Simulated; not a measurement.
**BC3: one candidate structure**

Aim: relax BC3 from this start, AlF3 type (R-3c, No. 167), and see where it ends.

Method: DFT PBE, scalar-relativistic, plane waves, PAW.

1 further run of the same task is left out (set aside as unsound or not needed).

**1. Starting point**

It takes space group R-3c (No. 167, trigonal). The conventional cell has a = 4.441 Å, b = 4.441 Å, c = 11.210 Å, α = 90.00°, β = 90.00°, γ = 120.00°. B (site symmetry -3) is surrounded by 6 C at 1.62 Å. C (site symmetry 2) is surrounded by 2 B at 1.62 Å.

Coordinates:

```
B C
1.0
     2.22030    1.28189    3.73650
    -2.22030    1.28189    3.73650
     0.00000   -2.56378    3.73650
B C
2 6
Direct
  0.50000 0.50000 0.50000
  0.00000 0.00000 0.00000
  0.17750 0.32250 0.75000
  0.75000 0.17750 0.32250
  0.32250 0.75000 0.17750
  0.82250 0.67750 0.25000
  0.25000 0.82250 0.67750
  0.67750 0.25000 0.82250
```

(A quick probe on a coarse mesh, which set the mesh and smearing, is not shown.)

**3. Coarse relaxation**

File input.yaml:

```yaml
crystal:
  lattice:
    - [2.2202982657, 1.2818898013, 3.7365040505]
    - [-2.2202982657, 1.2818898013, 3.7365040505]
    - [0.0, -2.5637796027, 3.7365040505]
  atoms:
    - { symbol: B, position: [0.5, 0.5, 0.5] }
    - { symbol: B, position: [0.0, 0.0, 0.0] }
    - { symbol: C, position: [0.1775, 0.3225, 0.75] }
    - { symbol: C, position: [0.75, 0.1775, 0.3225] }
    - { symbol: C, position: [0.3225, 0.75, 0.1775] }
    - { symbol: C, position: [0.8225, 0.6775, 0.25] }
    - { symbol: C, position: [0.25, 0.8225, 0.6775] }
    - { symbol: C, position: [0.6775, 0.25, 0.8225] }
basis:
  ecutwfc: 420
kpoints:
  mp_grid: { grid: [6, 6, 6] }
hamiltonian:
  xc: pbe
scf:
  occupations: { method: gaussian, width: 0.1 }
  lower_state_search: "off"
output:
  forces: true
  stress: true
  eigenvalues: true
relax:
  adjacent_minimum: "off"
  f_tol: 0.04
  max_steps: 70
  cell: { stress_tol: 0.4 }
```

Command:

```sh
$ dft run input.yaml --threads 1 --pin off --max-ram 2560MiB --backend cpu --events-out ev --progress --plain --runs-dir out
```

The session goes on with these runs: the relaxation.

Before running it: what results should come out?

As calculated:

Formation energies count from the elements, computed with the same settings in runs not shown here.

```
                          quantity                                                                       value
               cell (conventional)  a = 3.486 Å, b = 3.486 Å, c = 8.187 Å, α = 90.00°, β = 90.00°, γ = 120.00°
                       space group                                                              R-3m (No. 166)
                            volume                                                                7.18 Å³/atom
                   gap on the mesh                                                                none (metal)
formation energy from the elements                                                              +2.211 eV/atom
```

What this shows: The structure ended in another space group than at the start: R-3c to R-3m. The formation energy of +2.21 eV/atom is positive, so the elements lie lower than this structure; another structure of the compound can lie lower.

Wall time of the runs: PBE single point (8 atoms), 2.7 s; PBE cell relaxation (2 runs, 4 to 8 atoms), 56 to 69 s each. They ran on one thread of Arm Neoverse V1. Each time covers all that its run computed. The hosts were shared, and the program was a development build.
